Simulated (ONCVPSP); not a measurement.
# Cd: generating and testing an ONCV potential

Aim: build the potential from the settings below, then test how well it stands in for the atom: other configurations, scattering, ghost states and the plane-wave cutoff that it needs.

Method: ONCVPSP 4.0.1, PBEsol, scalar-relativistic.

### 1 Settings

Typed settings, in words:

```json
{
 "element": "cadmium (Cd, Z = 48)",
 "type": "optimised norm-conserving Vanderbilt (ONCV)",
 "frozen core": "[Kr]",
 "valence charge": "12",
 "reference configuration": "4d10 5s1 (charge +1)",
 "partial waves": "5s: rc 1.95 bohr, ncon 4, nbas 8, qcut 3.2 1/bohr, 2 projectors, debl 3.9 Ha; p scattering state at 0.04 Ha: rc 1.80 bohr, ncon 3, nbas 6, qcut 4.1 1/bohr, 2 projectors, debl 2.8 Ha; 4d: rc 1.70 bohr, ncon 4, nbas 8, qcut 8.8 1/bohr, 2 projectors, debl 1.8 Ha",
 "local potential": "polynomial inside 1.35 bohr (lpopt 5, dvloc0 0 Ha)",
 "core correction": "Teter function, fcfact 5, rcfact 1.25"
}
```

### 2 Generation

Cd.dat reads:

```
# ATOM AND REFERENCE CONFIGURATION
# atsym  z   nc   nv     iexc    psfile
  Cd 48.00    8    2  -116133      upf
#
#   n    l    f
    1    0    2.00
    2    0    2.00
    2    1    6.00
    3    0    2.00
    3    1    6.00
    3    2   10.00
    4    0    2.00
    4    1    6.00
    4    2   10.00
    5    0    1.00
#
# PSEUDOPOTENTIAL AND OPTIMIZATION
# lmax
    2
#
#   l,   rc,      ep,       ncon, nbas, qcut
    0    1.95    0.00    4    8    3.20
    1    1.80    0.04    3    6    4.10
    2    1.70    0.00    4    8    8.80
#
# LOCAL POTENTIAL
# lloc, lpopt,  rc(5),   dvloc0
    4    5    1.35    0.00
#
# VANDERBILT-KLEINMAN-BYLANDER PROJECTORs
# l, nproj, debl
    0    2    3.90
    1    2    2.80
    2    2    1.80
#
# MODEL CORE CHARGE
# icmod, fcfact, rcfact
    3    5.00    1.25
#
# LOG DERIVATIVE ANALYSIS
# epsh1, epsh2, depsh
   -2.00    5.00    0.02
#
# OUTPUT GRID
# rlmax, drl
    6.00    0.01
#
# TEST CONFIGURATIONS
# ncnf
    4
# nvcnf
#   n    l    f
    2
    4    2   10.00
    5    0    2.00
#
    2
    4    2   10.00
    5    0    0.00
#
    2
    4    2    9.00
    5    0    0.00
#
    2
    4    2    8.00
    5    0    0.00
#
```

Run with:

```bash
oncvpsp.x < Cd.dat > Cd.out
```

What the program wrote to Cd.out (without the consistency checks and plot data):

```text
ONCVPSP  (Optimized Norm-Conservinng Vanderbilt PSeudopotential)
scalar-relativistic version 4.0.1

#   n    l    f        energy (Ha)
    1    0    2.00    -9.7459645E+02
    2    0    2.00    -1.4497313E+02
    2    1    6.00    -1.3013928E+02
    3    0    2.00    -2.7273890E+01
    3    1    6.00    -2.2408656E+01
    3    2   10.00    -1.4788777E+01
    4    0    2.00    -4.2136386E+00
    4    1    6.00    -2.7841444E+00
    4    2   10.00    -7.5416712E-01
    5    0    1.00    -4.8060915E-01

Reference configufation results
  iterations    23
  all-electron total energy (Ha)   -5.59170869D+03

Begin loop to  construct optimized pseudo wave functions
and semi-local pseudopoentials for all angular momenta

   Wellstate for l =  0  n =  7
     eigenvalue =   3.4194
     asymptotic potential =   3.9194
     half-point radius =  3.1433

Calculating optimized projector #   1

 for l=   0

    Fraction of norm inside rc  0.235718
    Optimizing pswf for qcut=   3.21 a_B^-1,  ecut=   5.15 Ha
    Residual kinetic energy error=  5.77D-04 Ha

    Energy error per electron        Cutoff
         Ha          eV             Ha
         0.01000     0.27211        3.24
         0.00100     0.02721        4.96
         0.00010     0.00272       14.48
         0.00001     0.00027       43.51

Calculating optimized projector #   2

 for l=   0

    Fraction of norm inside rc  0.101046
    Optimizing pswf for qcut=   3.21 a_B^-1,  ecut=   5.15 Ha
    Residual kinetic energy error=  1.67D-01 Ha

    Energy error per electron        Cutoff
         Ha          eV             Ha
         0.01000     0.27211       11.97
         0.00100     0.02721       32.47
         0.00010     0.00272       60.42
         0.00001     0.00027       78.94

   Wellstate for l =  1  n =  6
     eigenvalue =   0.0400
     asymptotic potential =   0.5400
     half-point radius =  9.9597

   Wellstate for l =  1  n =  7
     eigenvalue =   2.8400
     asymptotic potential =   3.3400
     half-point radius =  3.5529

Calculating optimized projector #   1

 for l=   1

    Fraction of norm inside rc  0.038617
    Optimizing pswf for qcut=   4.09 a_B^-1,  ecut=   8.38 Ha
    Residual kinetic energy error=  1.11D-03 Ha

    Energy error per electron        Cutoff
         Ha          eV             Ha
         0.01000     0.27211        1.09
         0.00100     0.02721        9.11
         0.00010     0.00272       37.72
         0.00001     0.00027       88.18

Calculating optimized projector #   2

 for l=   1

    Fraction of norm inside rc  0.106614
    Optimizing pswf for qcut=   4.09 a_B^-1,  ecut=   8.38 Ha
    Residual kinetic energy error=  6.92D-02 Ha

    Energy error per electron        Cutoff
         Ha          eV             Ha
         0.01000     0.27211       12.79
         0.00100     0.02721       43.40
         0.00010     0.00272       70.14

   Wellstate for l =  2  n =  6
     eigenvalue =   1.0458
     asymptotic potential =   1.5458
     half-point radius =  4.5671

Calculating optimized projector #   1

 for l=   2

    Fraction of norm inside rc  0.810561
    Optimizing pswf for qcut=   8.79 a_B^-1,  ecut=  38.65 Ha
    Residual kinetic energy error=  3.08D-06 Ha

    Energy error per electron        Cutoff
         Ha          eV             Ha
         0.01000     0.27211       23.78
         0.00100     0.02721       29.21
         0.00010     0.00272       33.23
         0.00001     0.00027       37.03

Calculating optimized projector #   2

 for l=   2

    Fraction of norm inside rc  0.062834
    Optimizing pswf for qcut=   8.79 a_B^-1,  ecut=  38.65 Ha
    Residual kinetic energy error=  2.93D-06 Ha

    Energy error per electron        Cutoff
         Ha          eV             Ha
         0.01000     0.27211       20.78
         0.00100     0.02721       27.40
         0.00010     0.00272       32.51
         0.00001     0.00027       36.69

Construct Vanderbilt / Kleinmman-Bylander projectors

B matrix Hermiticity error, ll=   0
   1   2   -2.3679E-04

  Orthonormal projector coefficients  9.7120E+00  1.3350E+00

B matrix Hermiticity error, ll=   1
   1   2    8.5783E-05

  Orthonormal projector coefficients -3.5375E+01  3.2312E+00

B matrix Hermiticity error, ll=   2
   1   2   -1.7453E-04

  Orthonormal projector coefficients -1.4324E+00 -4.6077E-01

Model core correction analysis
  based on d2Exc/dn_idn_j

d2excae - all-electron derivatives

   -1.988307D-02   -8.689693D-03
   -8.686905D-03   -3.758928D-02

d2excps - pseudofunction derivatives with no core correction

   -3.147925D-02   -9.841143D-03
   -9.837684D-03   -3.869819D-02

rms 2nd derivative error    5.881140E-03

rmatch, rhocmatch    0.9955    9.7151

Teter function model core charge with specified parameters

d2excps - pseudofunction derivatives with core correction

   -2.403028D-02   -9.674666D-03
   -9.671237D-03   -3.870188D-02

rms 2nd derivative error    2.257003E-03

Pseudoatom total energy  -46.344537

Diagnostic tests using Vanderbilt-Kleinman-Bylander pseudopotentials
  1 or more projectors used as specified by nproj input data

   l    rcore       rmatch      e in        delta e   norm test  slope test

   0   1.9571749   2.0165989  -0.4806091  -0.0000000   1.0000783   1.0000634
   0   1.9571749   2.0165989   3.4193908   0.0000228   1.0002939   1.0002939

   1   1.8107391   1.8657171   0.0400000  -0.0007104   0.9985591   0.9985591
run_diag: lschvkbbe ERROR   2   2   1  60  2.84000000E+00  2.50600000E+00
   1   1.8107391   1.8657171   2.8400000  -0.3340000   0.2414805   0.3510048

   2   1.7055956   1.7573812  -0.7541671  -0.0000061   1.0001265   1.0001356
   2   1.7055956   1.7573812   1.0458329   0.0000144   1.0002671   1.0002671

 Testing for bound ghosts
   n   l    E NL Schr. Eq   E Basis Diag.   E Cutoff

       0                       -0.973927     67.84  WARNING - GHOST(-)
   1   0       -0.480609       -0.473801     67.84

       1                      -20.381317     46.04  WARNING - GHOST(-)
       1                       -0.245985     46.04  WARNING - GHOST(-)
       1                       -0.188347     46.04  WARNING - GHOST(-)

   3   2       -0.754173       -0.753854    118.64

 Testing for highly-localized positive-energy ghosts
       l    <radius>/rc     E Basis Diag.   E Cutoff

Test configuration 0

   n   l     f        eae           eps        diff
   1   0  2.0000 -974.59645266
   2   0  2.0000 -144.97313435
   2   1  6.0000 -130.13927889
   3   0  2.0000  -27.27388975
   3   1  6.0000  -22.40865612
   3   2 10.0000  -14.78877668
   4   0  2.0000   -4.21363862
   4   1  6.0000   -2.78414438
   4   2 10.0000   -0.75416712   -0.75417321   -6.09D-06
   5   0  1.0000   -0.48060915   -0.48060919   -4.07D-08

    Total energies and differences
      AE_ref= -5.59170869D+03  AE_tst= -5.59170869D+03  dif=  0.00D+00
      PS_ref= -4.63445371D+01  PS_tst= -4.63445371D+01  dif=  1.35D-13
      PSP excitation error= -1.35D-13

Test configuration 1

psatom: WARNING lschvkbb convergence error n,l,iter=   1   0   7
ea(ii),et,emin,emax -4.624199E-01 -5.086619E-01 -5.086619E-01 -5.086619E-01
run_config: WARNING for fully non-local PS atom, stg. 1
 WARNING no output for configuration 2

Test configuration 2

   n   l     f        eae           eps        diff
   1   0  2.0000 -974.96791370
   2   0  2.0000 -145.33925122
   2   1  6.0000 -130.50569986
   3   0  2.0000  -27.64115217
   3   1  6.0000  -22.77590448
   3   2 10.0000  -15.15562682
   4   0  2.0000   -4.58307956
   4   1  6.0000   -3.15400838
   4   2 10.0000   -1.11859671   -1.11601589    2.58D-03

    Total energies and differences
      AE_ref= -5.59170869D+03  AE_tst= -5.59108040D+03  dif=  6.28D-01
      PS_ref= -4.63445371D+01  PS_tst= -4.57163400D+01  dif=  6.28D-01
      PSP excitation error=  8.97D-05

Test configuration 3

   n   l     f        eae           eps        diff
   1   0  2.0000 -975.60207841
   2   0  2.0000 -145.97914318
   2   1  6.0000 -131.14528750
   3   0  2.0000  -28.27495632
   3   1  6.0000  -23.40972018
   3   2 10.0000  -15.79050642
   4   0  2.0000   -5.19311621
   4   1  6.0000   -3.75521883
   4   2  9.0000   -1.68336120   -1.68517779   -1.82D-03

    Total energies and differences
      AE_ref= -5.59170869D+03  AE_tst= -5.58968399D+03  dif=  2.02D+00
      PS_ref= -4.63445371D+01  PS_tst= -4.43204668D+01  dif=  2.02D+00
      PSP excitation error=  6.26D-04

Test configuration 4

   n   l     f        eae           eps        diff
   1   0  2.0000 -976.30515124
   2   0  2.0000 -146.68928939
   2   1  6.0000 -131.85517367
   3   0  2.0000  -28.97445739
   3   1  6.0000  -24.10924330
   3   2 10.0000  -16.49171116
   4   0  2.0000   -5.85596984
   4   1  6.0000   -4.40696695
   4   2  8.0000   -2.29663376   -2.30698675   -1.04D-02

    Total energies and differences
      AE_ref= -5.59170869D+03  AE_tst= -5.58769803D+03  dif=  4.01D+00
      PS_ref= -4.63445371D+01  PS_tst= -4.23284667D+01  dif=  4.02D+00
      PSP excitation error= -5.41D-03
```

It took 3.2 s on 1 thread, shared host.

Partial waves on a coarse radial grid (AE all-electron, PS pseudo):

```
r (bohr)    4d AE   4d PS    5s AE   5s PS
   0.098  -0.2355  0.0049  -0.1324  0.0000
   0.195  -0.4786  0.0364   0.1242  0.0018
   0.292  -0.3832  0.1122   0.1995  0.0072
   0.390  -0.0878  0.2373   0.0473  0.0173
   0.488   0.2439  0.3991  -0.1479  0.0328
   0.585   0.5242  0.5729  -0.2800  0.0542
   0.682   0.7293  0.7341  -0.3260  0.0818
   0.780   0.8605  0.8622  -0.2970  0.1164
   0.878   0.9283  0.9427  -0.2162  0.1575
   0.975   0.9486  0.9739  -0.1077  0.2038
   1.072   0.9367  0.9643   0.0117  0.2544
   1.170   0.9031  0.9255   0.1319  0.3081
   1.268   0.8566  0.8704   0.2442  0.3630
   1.365   0.8036  0.8098   0.3438  0.4171
   1.463   0.7469  0.7488   0.4308  0.4707
   1.560   0.6905  0.6907   0.5032  0.5216
   1.658   0.6348  0.6347   0.5629  0.5693
   1.755   0.5820  0.5819   0.6096  0.6110
   1.852   0.5321  0.5320   0.6450  0.6451
   1.950   0.4849  0.4848   0.6706  0.6705
   2.047   0.4415  0.4415   0.6871  0.6870
   2.145   0.4011  0.4010   0.6959  0.6959
   2.242   0.3642  0.3642   0.6980  0.6980
   2.340   0.3300  0.3300   0.6945  0.6944
   2.438   0.2988  0.2988   0.6861  0.6861
   2.535   0.2706  0.2706   0.6739  0.6739
```

Densities times 4π (e/bohr³); a dash where the program caps the true core:

```
r (bohr)  pseudo valence  true core  model core
   0.098         0.02489          –       47.63
   0.292           1.477          –       40.78
   0.488           6.693          –       29.65
   0.682            11.6      28.24       18.24
   0.878           11.56       15.1       9.219
   1.072           8.149      7.053       3.763
   1.268           4.794      2.862        1.15
   1.463           2.723      1.092      0.2373
   1.658           1.584     0.4048     0.02361
   1.852          0.9465     0.1488   3.753e-05
   2.047          0.5778    0.05436    0.001009
   2.242          0.3608    0.01987   0.0004703
   2.438          0.2294   0.007253   1.276e-05
```

### 3 The configuration tests of the same run

1 test gave no usable energy difference (4d10 5s2).

The tests as a table, with energies relative to 4d10 5s1.

| valence configuration | charge | ΔE all-electron (eV) | error AE − PS (meV) |
| --- | --- | --- | --- |
| 4d10 5s0 | +2 | 17.097 | +2.4 |
| 4d9 5s0 | +3 | 55.095 | +17 |
| 4d8 5s0 | +4 | 109.136 | -147 |

### 4 Scattering by logarithmic derivatives

Taken from the files of the generation run. The phase is arctan(r·R′/R) of the radial function R, unwrapped, with energies in Ha. A pole is an energy at which the radial function vanishes at the test radius. The pseudo phase is shifted by a multiple of π to meet the all-electron one at the reference energy. Levels narrower than the energy grid can be missing from the poles. The last column is the largest difference on the grid between −0.5 and +0.5 Ha.

```tsv
channel	radius (bohr)	reference (Ha)	poles AE	poles PS	window around the reference with phases within 0.05 rad (Ha)	largest difference near zero (rad)
s	1.98	-0.48	2.31	-0.97, 2.31	-0.9 to 4.9	0.001
p	1.83	0.04	4.38	-0.20, 4.52	above -0.1	3.046
d	1.73	-0.75	-0.10	-0.10	the whole range	0.000
```

Phases (rad) along the scan:

```
E (Ha)    p AE    p PS    s AE    s PS
 -1.98   1.338   4.350   1.100   4.218
 -1.62   1.265   4.304   0.977   4.091
 -1.26   1.187   4.242   0.760   3.859
 -0.90   1.087   4.150   0.341   0.409
 -0.54   0.939   4.002  -0.322  -0.322
 -0.18   0.690   0.820  -0.856  -0.856
  0.18   0.256   0.261  -1.139  -1.138
  0.54  -0.336  -0.303  -1.292  -1.292
  0.90  -0.799  -0.769  -1.387  -1.387
  1.26  -1.065  -1.048  -1.452  -1.452
  1.62  -1.219  -1.210  -1.500  -1.501
  1.98  -1.316  -1.313  -1.539  -1.540
  2.34  -1.383  -1.383  -1.573  -1.574
  2.70  -1.433  -1.433  -1.605  -1.605
  3.06  -1.472  -1.472  -1.635  -1.636
  3.42  -1.504  -1.503  -1.668  -1.668
  3.78  -1.531  -1.529  -1.706  -1.706
  4.14  -1.556  -1.550  -1.753  -1.755
  4.50  -1.579  -1.570  -1.817  -1.826
  4.86  -1.600  -1.587  -1.917  -1.952
```

### 5 Convergence and ghost test

From the same output: the cutoffs (Ha) at which the residual kinetic energy of the hardest occupied pseudo-wave falls to 1 and 0.1 mHa per electron are 29 Ha and 33 Ha.

The program's own ghost test: GHOST(-) flagged for s at -26.5 eV, p at -554.6 eV, p at -5.1 eV (a further GHOST(-) flag falls on a real empty level of the atom); no localised positive-energy state flagged.

Cutoff (Ha) at which the first wave of each channel reaches a given error (Ha per electron):

```
  error     s     p     d
1.0e-02   3.2   1.1  23.8
3.2e-03   4.0   2.7  26.6
1.0e-03   5.0   9.1  29.2
3.2e-04   6.1  30.1  31.4
1.0e-04  14.5  37.7  33.2
3.2e-05  29.5  54.9  35.0
1.0e-05  43.5  88.2  37.0
```

### 6 Results

| quantity | value |
| --- | --- |
| cutoffs for 1 and 0.1 mHa per electron, occupied waves | 29 Ha and 33 Ha |
| bound ghosts | s at -26.50 eV, p at -554.60 eV, p at -5.13 eV |
| GHOST(+) flags | none at low energy |
| largest test error (AE − PS) | -147 meV, for 4d8 5s0 (1 test unsolved) |
| largest phase difference near zero energy, channels read | 3.046 rad |
| rms error of d²Exc/dn², without and with the model core | 5.88 and 2.26 mHa |

What this shows: A bound ghost (s, p) makes it unfit for use: electrons can fall into a state that the atom doesn't have. The worst unpolarised test, 4d8 5s0, is off by 147 meV on 109.1 eV; by total energies transferability rates as fair for so large an energy. That test lies far up in energy; among those under 40 eV, nearer to bonding, the largest error is 2.4 meV. Of the tests 1 gave no usable energy difference, which is a warning in itself. By its cutoff, 29 Ha for the looser tolerance, it is of middling hardness. At the looser tolerance the 4d wave is the slowest; 5s needs 5 Ha. Of the channels read, p scatters worst near zero energy, by up to 3.05 rad. A step near π is an extra or missing state, not a misfit of shape. The pseudo curves have poles with no partner nearby in the atom's: s at -0.97 Ha, p at -0.20 Ha. These are tests on the free atom; a crystal test is still owed.
